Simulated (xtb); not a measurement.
# C2H6AlF (SMILES C[CH2][AlH][F]): a chain of runs

We compute an optimisation with harmonic vibrations (singlet C2H6AlF, GFN1-xTB), then an optimisation with harmonic vibrations (triplet C2H5N, GFN1-xTB), then an optimisation with harmonic vibrations (triplet C4H11AlFN, GFN1-xTB) of C2H6AlF and its partners. 

Program for the calculation: xtb 6.7.1.

## Step 1: The molecule

C2H6AlF: 10 atoms, total charge 0, spin state singlet. SMILES: `C[CH2][AlH][F]`. Geometry: a GFN2-xTB relaxation, a rough one for these elements and not checked as a minimum. This is one conformer, not always the lowest. The run starts from this shape.

Bond lengths: C1–C2 1.536 Å, C2–Al3 1.996 Å, Al3–F4 1.650 Å, C1–H5 1.090 Å, C1–H6 1.089 Å, C1–H7 1.089 Å, C2–H8 1.099 Å, C2–H9 1.099 Å, Al3–H10 1.530 Å. Some angles: C1–C2–Al3 107.8°, C2–Al3–F4 126.6°, C1–C2–H8 109.3°, C1–C2–H9 109.3°, Al3–C2–H8 112.7°, Al3–C2–H9 112.9°, C2–C1–H5 111.5°, C2–C1–H6 110.6°, C2–C1–H7 110.6°, C2–Al3–H10 120.9°.

## Step 2: An optimisation with harmonic vibrations at GFN1-xTB (run 1)

The input, input.xyz:

```xyz
10
C2H6AlF
C      0.26666     1.24733    -0.11236
C     -0.69779     0.11366     0.26753
Al     0.23168    -1.61847    -0.07803
F     -0.37858    -3.13061     0.17434
H     -0.18060     2.22653     0.05749
H      0.54698     1.17586    -1.16257
H      1.18303     1.18268     0.47329
H     -1.00038     0.23049     1.31775
H     -1.62900     0.22082    -0.30625
H      1.65800    -1.64829    -0.63118
```

Run with:

```console
$ xtb --ohess tight --gfn1 -- input.xyz > input.out
```

What it wrote:

```text
* xtb version 6.7.1
[...]
[WARNING] Please study the warnings concerning your input carefully
-1- prog_main_parseArguments: The use of '--gfn1' is discouraged, please use '--gfn 1' next time
########################################################################
[...]
          :  # basis functions                  34          :
[...]
          :  # electrons                        24          :
[...]
          :  Hamiltonian                  GFN1-xTB          :
[...]
          :  net charge                          0          :
          :  unpaired electrons                  0          :
[...]
   *** convergence criteria satisfied after 9 iterations ***
[...]
   *** GEOMETRY OPTIMIZATION CONVERGED AFTER 12 ITERATIONS ***
[...]
   *** convergence criteria satisfied after 3 iterations ***
[...]
         ::                     SUMMARY                     ::
         :::::::::::::::::::::::::::::::::::::::::::::::::::::
         :: total energy             -13.947357318606 Eh    ::
         :: gradient norm              0.000043213657 Eh/a0 ::
         :: HOMO-LUMO gap              5.180829296242 eV    ::
         ::.................................................::
         :: SCC energy               -14.055444928107 Eh    ::
         :: -> electrostatic           0.031167078286 Eh    ::
         :: repulsion energy           0.110532858948 Eh    ::
         :: dispersion energy         -0.002445249447 Eh    ::
         :: halogen bond corr.         0.000000000000 Eh    ::
         :: add. restraining           0.000000000000 Eh    ::
         :: total charge               0.000000000000 e     ::
         :::::::::::::::::::::::::::::::::::::::::::::::::::::
[...]
        12        2.0000           -0.4270725             -11.6212 (HOMO)
        13                         -0.2366806              -6.4404 (LUMO)
[...]
 projected vibrational frequencies (cm⁻¹)
eigval :       -0.00    -0.00    -0.00     0.00     0.00     0.00
eigval :       34.22   120.20   149.50   235.09   332.34   549.06
eigval :      576.99   585.76   660.63   908.00   956.02  1040.65
eigval :     1189.00  1210.73  1392.28  1422.25  1474.92  1476.51
eigval :     1689.14  2914.29  2929.86  2992.61  3025.04  3033.20
 reduced masses (amu)
   1: 15.19   2: 12.22   3: 16.02   4: 19.45   5: 15.98   6: 14.57   7: 12.77   8: 15.62
   9:  2.02  10: 13.83  11:  4.48  12: 13.69  13:  4.59  14:  4.40  15: 22.15  16:  1.66
[...]
         ::                  THERMODYNAMIC                  ::
         :::::::::::::::::::::::::::::::::::::::::::::::::::::
         :: total free energy         -13.907117167027 Eh   ::
         ::.................................................::
         :: total energy              -13.947357318606 Eh   ::
         :: zero point energy           0.070391534204 Eh   ::
         :: G(RRHO) w/o ZPVE           -0.030151382624 Eh   ::
         :: G(RRHO) contrib.            0.040240151579 Eh   ::
         :::::::::::::::::::::::::::::::::::::::::::::::::::::
[...]
          | TOTAL ENERGY              -13.947357318606 Eh   |
          | TOTAL ENTHALPY            -13.869241083637 Eh   |
          | TOTAL FREE ENERGY         -13.907117167027 Eh   |
          | GRADIENT NORM               0.000043216734 Eh/α |
[...]
```

Standard error:

```text
normal termination of xtb
```

It also wrote vibspectrum:

```text
$vibrational spectrum
#  mode     symmetry     wave number   IR intensity    selection rules
#                         cm**(-1)      (km*mol⁻¹)        IR
     1                      -0.00         0.00000          -
     2                      -0.00         0.00000          -
     3                      -0.00         0.00000          -
     4                       0.00         0.00000          -
     5                       0.00         0.00000          -
     6                       0.00         0.00000          -
     7        a             34.22         4.79430         YES
     8        a            120.20        10.87698         YES
     9        a            149.50         2.03204         YES
    10        a            235.09        15.00070         YES
    11        a            332.34        74.78635         YES
    12        a            549.06        79.74581         YES
    13        a            576.99       172.74392         YES
    14        a            585.76       186.54365         YES
    15        a            660.63       219.02203         YES
    16        a            908.00         6.11025         YES
    17        a            956.02        14.02531         YES
    18        a           1040.65         6.40647         YES
    19        a           1189.00        49.20234         YES
    20        a           1210.73         7.85214         YES
    21        a           1392.28         8.90384         YES
    22        a           1422.25         2.39734         YES
    23        a           1474.92         4.43105         YES
    24        a           1476.51         8.99495         YES
    25        a           1689.14       751.56761         YES
    26        a           2914.29        30.70490         YES
    27        a           2929.86        29.10607         YES
    28        a           2992.61        20.74983         YES
    29        a           3025.04        30.23355         YES
    30        a           3033.20        29.16312         YES
$end
```

It also wrote xtbopt.xyz:

```text
10
 energy: -13.947357318606 gnorm: 0.000043213657 xtb: 6.7.1
C            0.21634088225757        1.35133025786830       -0.09335374920084
C           -0.58025646431339        0.07763323214231        0.22356281396017
Al           0.35875452349960       -1.62517970406277       -0.12741693875435
F           -0.58113870601203       -2.94426192686575        0.24991643029300
H           -0.38110150198113        2.23864707824604        0.13241950741370
H            0.49601063287975        1.39029157574233       -1.14992604353643
H            1.13473648483915        1.40096235410217        0.49840213991995
H           -0.88420415070213        0.09430342166781        1.28105812745604
H           -1.51657522700879        0.08299973316866       -0.35455372079563
H            1.73743352657629       -2.06672602199165       -0.66009856675560
```

Run time: 0.69 s. Hardware: 1 thread of Intel Xeon Platinum 8488C (Sapphire Rapids), shared host.

## Step 3: C2H5N: an optimisation with harmonic vibrations at GFN1-xTB (run 2)

The input, detailed.inp:

```
$chrg 0
$spin 2
$end
```

The input, mol.xyz:

```xyz
8

C     -0.439950     0.588940    -0.300370
C      0.398270    -0.575080     0.287330
N      1.708190    -0.294140     0.439970
H     -1.478720     0.282110    -0.385220
H     -0.055790     0.854060    -1.281370
H     -0.366560     1.454920     0.351490
H      0.277100    -1.454920    -0.377620
H     -0.042530    -0.855890     1.265800
```

Run with:

```console
$ xtb mol.xyz --gfn 1 -I detailed.inp --ohess tight > mol.out
```

What it wrote, cut to the lines that bear on the results:

```text
* xtb version 6.7.1
[...]
          :  # basis functions                  22          :
[...]
          :  # electrons                        18          :
[...]
          :  Hamiltonian                  GFN1-xTB          :
[...]
          :  net charge                          0          :
          :  unpaired electrons                  2          :
[...]
   *** convergence criteria satisfied after 9 iterations ***
[...]
   *** GEOMETRY OPTIMIZATION CONVERGED AFTER 5 ITERATIONS ***
[...]
   *** convergence criteria satisfied after 3 iterations ***
[...]
         ::                     SUMMARY                     ::
         :::::::::::::::::::::::::::::::::::::::::::::::::::::
         :: total energy              -9.957437740086 Eh    ::
         :: gradient norm              0.000076070211 Eh/a0 ::
         :: HOMO-LUMO gap              6.609648768295 eV    ::
         ::.................................................::
         :: SCC energy               -10.066317634699 Eh    ::
         :: -> electrostatic           0.015032586879 Eh    ::
         :: repulsion energy           0.110524987286 Eh    ::
         :: dispersion energy         -0.001645092673 Eh    ::
         :: halogen bond corr.         0.000000000000 Eh    ::
         :: add. restraining           0.000000000000 Eh    ::
         :: total charge              -0.000000000000 e     ::
         :::::::::::::::::::::::::::::::::::::::::::::::::::::
[...]
        10        1.0000           -0.3805653             -10.3557 (HOMO)
        11                         -0.1376652              -3.7461 (LUMO)
[...]
 projected vibrational frequencies (cm⁻¹)
eigval :       -0.00    -0.00    -0.00     0.00     0.00     0.00
eigval :      173.01   358.88   751.40   927.97   995.72  1005.07
Molecule has the following symmetry elements: (sigma)
It seems to be the Cs point group
eigval :     1161.08  1162.16  1227.49  1355.82  1368.07  1458.00
eigval :     1463.19  2884.08  2887.65  3046.34  3098.01  3099.91
 reduced masses (amu)
   1:  9.90   2: 12.29   3: 12.65   4:  9.12   5: 10.11   6:  6.81   7:  2.61   8: 10.60
[...]
          | TOTAL ENERGY               -9.957437740086 Eh   |
          | TOTAL ENTHALPY             -9.887651871903 Eh   |
          | TOTAL FREE ENERGY          -9.917823951911 Eh   |
          | GRADIENT NORM               0.000076070236 Eh/α |
[...]
```

Standard error:

```text
normal termination of xtb
```

Run time: 0.23 s. Hardware: 1 thread of Intel Xeon Platinum 8488C (Sapphire Rapids), shared host.

## Step 4: C4H11AlFN: an optimisation with harmonic vibrations at GFN1-xTB (run 3)

The input, start.xyz:

```xyz
18

C      0.266660     1.247330    -0.112360
C     -0.697790     0.113660     0.267530
Al     0.231680    -1.618470    -0.078030
F     -0.378580    -3.130610     0.174340
H     -0.180600     2.226530     0.057490
H      0.546980     1.175860    -1.162570
H      1.183030     1.182680     0.473290
H     -1.000380     0.230490     1.317750
H     -1.629000     0.220820    -0.306250
H      1.658000    -1.648290    -0.631180
C     -4.164090    -0.239080    -2.026260
C     -3.794850     0.607370    -3.271310
N     -4.832180     1.273780    -3.817170
H     -3.275140    -0.736190    -1.648060
H     -4.909480    -0.980760    -2.299260
H     -4.576930     0.407220    -1.256790
H     -3.344170    -0.070220    -4.025440
H     -3.001020     1.323900    -2.976390
```

Run with:

```console
$ xtb start.xyz --gfn 1 --ohess tight -u 2 --parallel 1 > run.log
```

What it wrote, cut to the lines that bear on the results:

```text
* xtb version 6.7.1
[...]
          :  # basis functions                  56          :
[...]
          :  # electrons                        42          :
[...]
          :  Hamiltonian                  GFN1-xTB          :
[...]
          :  net charge                          0          :
          :  unpaired electrons                  2          :
[...]
   *** convergence criteria satisfied after 9 iterations ***
[...]
   *** GEOMETRY OPTIMIZATION CONVERGED AFTER 125 ITERATIONS ***
[...]
   *** convergence criteria satisfied after 3 iterations ***
[...]
         ::                     SUMMARY                     ::
         :::::::::::::::::::::::::::::::::::::::::::::::::::::
         :: total energy             -23.972505972186 Eh    ::
         :: gradient norm              0.000261943371 Eh/a0 ::
         :: HOMO-LUMO gap              6.384515185336 eV    ::
         ::.................................................::
         :: SCC energy               -24.189110368832 Eh    ::
         :: -> electrostatic           0.045939637186 Eh    ::
         :: repulsion energy           0.223287131253 Eh    ::
         :: dispersion energy         -0.006682734606 Eh    ::
         :: halogen bond corr.         0.000000000000 Eh    ::
         :: add. restraining           0.000000000000 Eh    ::
         :: total charge               0.000000000000 e     ::
         :::::::::::::::::::::::::::::::::::::::::::::::::::::
[...]
        22        1.0000           -0.3870998             -10.5335 (HOMO)
        23                         -0.1524733              -4.1490 (LUMO)
[...]
 projected vibrational frequencies (cm⁻¹)
eigval :       -0.00    -0.00    -0.00     0.00     0.00     0.00
eigval :       22.36    42.62    54.23    74.79    99.36   152.39
Molecule has no symmetry elements
It seems to be the C1 point group
eigval :      163.84   197.63   210.04   223.93   402.39   416.50
eigval :      460.62   510.21   566.81   581.61   609.67   735.03
eigval :      877.10   921.71   933.52  1010.85  1040.57  1052.92
eigval :     1116.32  1172.92  1180.33  1201.15  1260.74  1362.34
[...]
          | TOTAL ENERGY              -23.972505972187 Eh   |
          | TOTAL ENTHALPY            -23.822159836177 Eh   |
          | TOTAL FREE ENERGY         -23.872740001326 Eh   |
          | GRADIENT NORM               0.000261915869 Eh/α |
[...]
```

Standard error:

```text
normal termination of xtb
```

It also wrote xtbopt.xyz:

```text
18
 energy: -23.972505972186 gnorm: 0.000261943371 xtb: 6.7.1
C           -0.08555262482204        1.56515241740986       -0.26403350785911
C           -0.61004846813261        0.23950255775048        0.25500147708561
Al          -0.65124975081830       -1.27279142450329       -1.11975972093878
F           -1.53520517641909       -2.53292148119851       -0.43802267835858
H           -0.00918545277339        2.28136907490755        0.56137416184457
H           -0.75193696528983        1.99096446675200       -1.01741918599633
H            0.90856960819561        1.45802426316605       -0.70591329743571
H            0.04754663239103       -0.15725434908407        1.03857610073426
H           -1.61455057136074        0.35009061514433        0.67589129996555
H            0.61331602592875       -1.72430931780347       -1.82358950225575
C           -3.99572466880655        0.22108175895036       -1.74802646867700
C           -3.11810983261127       -0.35556114069664       -2.86832913066956
N           -1.81761193684893       -0.63290388203801       -2.46418099940709
H           -5.00278500905473        0.40389387086482       -2.12138840894584
H           -3.57231308399677        1.15923901631779       -1.38843070045269
H           -4.04382857113756       -0.48616204720541       -0.91906055678260
H           -3.07924294596443        0.35543118741337       -3.71077787205159
H           -3.58001332686203       -1.27669578056299       -3.26247243323358
```

Run time: 5 s. Hardware: 1 thread of Intel Xeon Platinum 8488C (Sapphire Rapids), shared host.

## Step 5: Results

```
                                    quantity          value
    run 1, GFN1-xTB: total energy at the end   -13.94736 Eh
              run 1, GFN1-xTB: dipole moment         3.33 D
                run 1, GFN1-xTB: HOMO energy      -11.62 eV
                run 1, GFN1-xTB: LUMO energy       -6.44 eV
              run 1, GFN1-xTB: HOMO–LUMO gap        5.18 eV
          run 1, GFN1-xTB: dispersion energy   -6.42 kJ/mol
 run 1, GFN1-xTB: lowest harmonic wavenumber        34 cm⁻¹
run 1, GFN1-xTB: highest harmonic wavenumber      3033 cm⁻¹
          run 1, GFN1-xTB: zero-point energy   184.8 kJ/mol
              C2H5N: total energy at the end    -9.95744 Eh
                        C2H5N: dipole moment         3.29 D
          C2H5N: HOMO energy (partly filled)      -10.36 eV
                          C2H5N: LUMO energy       -3.75 eV
                    C2H5N: dispersion energy   -4.32 kJ/mol
           C2H5N: lowest harmonic wavenumber       173 cm⁻¹
          C2H5N: highest harmonic wavenumber      3100 cm⁻¹
                    C2H5N: zero-point energy   170.0 kJ/mol
          C4H11AlFN: total energy at the end   -23.97251 Eh
                    C4H11AlFN: dipole moment         4.62 D
      C4H11AlFN: HOMO energy (partly filled)      -10.53 eV
                      C4H11AlFN: LUMO energy       -4.15 eV
                C4H11AlFN: dispersion energy  -17.55 kJ/mol
       C4H11AlFN: lowest harmonic wavenumber        22 cm⁻¹
      C4H11AlFN: highest harmonic wavenumber      3080 cm⁻¹
                C4H11AlFN: zero-point energy   361.0 kJ/mol
```

All 24 modes (run 1, GFN1-xTB) are real, so the shape is a minimum at this level. Mulliken charges (run 1, GFN1-xTB) run from -0.37 on F4 to +0.48 on Al3. All 18 modes (C2H5N) are real, so the shape is a minimum at this level. Mulliken charges (C2H5N) run from -0.29 on N3 to +0.12 on C2. All 48 modes (C4H11AlFN) are real, though the softest (22 cm⁻¹) is within numerical noise. Mulliken charges (C4H11AlFN) run from -0.38 on F4 to +0.44 on Al3.
